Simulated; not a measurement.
Task: a single point in a Gaussian basis of CH8BNSi2, SMILES [SiH3]C1BN[SiH2]1, with the program through its Python package. Give the script and its output. Settings: PBE-QIDH, def2-TZVP basis, multiplicity 1.

```xyz
13

Si   -1.6795    0.0477   -0.3175
C     0.0513   -0.3867   -0.6265
B     0.5869   -1.3371    0.5494
N     1.7234   -0.2282    0.9636
Si    1.1864    0.9547   -0.2554
H    -2.1305    1.1252   -1.3134
H    -2.5538   -1.0938   -0.4732
H    -1.8416    0.6543    1.0220
H     0.2332   -0.8008   -1.5896
H     0.3418   -2.4084    0.9976
H     1.3461    0.1233    1.9239
H     0.5709    2.1447    0.3996
H     2.1860    1.1704   -1.2657
```

Script `energy.py`:
```python
# -*- coding: utf-8 -*-
'''Electronic structure of the CH8BNSi2 molecule.'''

import json

import dft as az

ch8bnsi2 = (
    az.Crystal.molecule()
    .atom('Si', (-1.6795, 0.0477, -0.3175))
    .atom('C', (0.0513, -0.3867, -0.6265))
    .atom('B', (0.5869, -1.3371, 0.5494))
    .atom('N', (1.7234, -0.2282, 0.9636))
    .atom('Si', (1.1864, 0.9547, -0.2554))
    .atom('H', (-2.1305, 1.1252, -1.3134))
    .atom('H', (-2.5538, -1.0938, -0.4732))
    .atom('H', (-1.8416, 0.6543, 1.022))
    .atom('H', (0.2332, -0.8008, -1.5896))
    .atom('H', (0.3418, -2.4084, 0.9976))
    .atom('H', (1.3461, 0.1233, 1.9239))
    .atom('H', (0.5709, 2.1447, 0.3996))
    .atom('H', (2.186, 1.1704, -1.2657))
)

calc = (
    ch8bnsi2.calculation()
    .basis(gaussian='def2-TZVP')
    .functional(az.LibraryFunctional('PBE-QIDH'))
)
outcome = calc.run(threads=1, pin='off')
data = outcome.report

print('reference energy %16.6f eV' % data['reference_energy_ev'])
print('total energy     %16.6f eV' % data['free_energy_ev'])
print('occupied orbitals outside the frozen core (up, down):', data['n_occupied'], ' frozen:', data['n_frozen'], ' virtual:', data['n_virtual'])

state = data['mean_field']['state']
print(f'mean field: {state["energy"]["hartree"]:.7f} Ha, <S^2> = {abs(state["spin_squared"]):.4f}, stability: {state.get("stability", {}).get("kind")}')
with open('ch8bnsi2.json', 'w') as handle:
    json.dump({k: data[k] for k in ('free_energy_ev', 'reference_energy_ev', 'n_occupied', 'n_virtual')}, handle, indent=1)
```

Output of `python energy.py`:
```text
reference energy    -19066.602848 eV
total energy        -19073.915704 eV
occupied orbitals outside the frozen core (up, down): [14, 14]  frozen: 13  virtual: [188, 188]
mean field: -700.6847309 Ha, <S^2> = 0.0000, stability: minimum
```

`ch8bnsi2.json`, as written:
```json
{
 "free_energy_ev": -19073.915703889295,
 "reference_energy_ev": -19066.602848096776,
 "n_occupied": [
  14,
  14
 ],
 "n_virtual": [
  188,
  188
 ]
}
```

These settings explore the input space; basis and method may be short of convergence. The geometry is a force-field or estimated start, not a minimum of this method, and the basis set is short of its limit. Wall time of the script: 20 s on 1 thread of Arm Neoverse V1 (shared host), peak memory 0.58 GiB.

(A comment or docstring line of the script was reworded after the run, the code is as it ran; lines on the test bed's own set-up are left out of the output.)
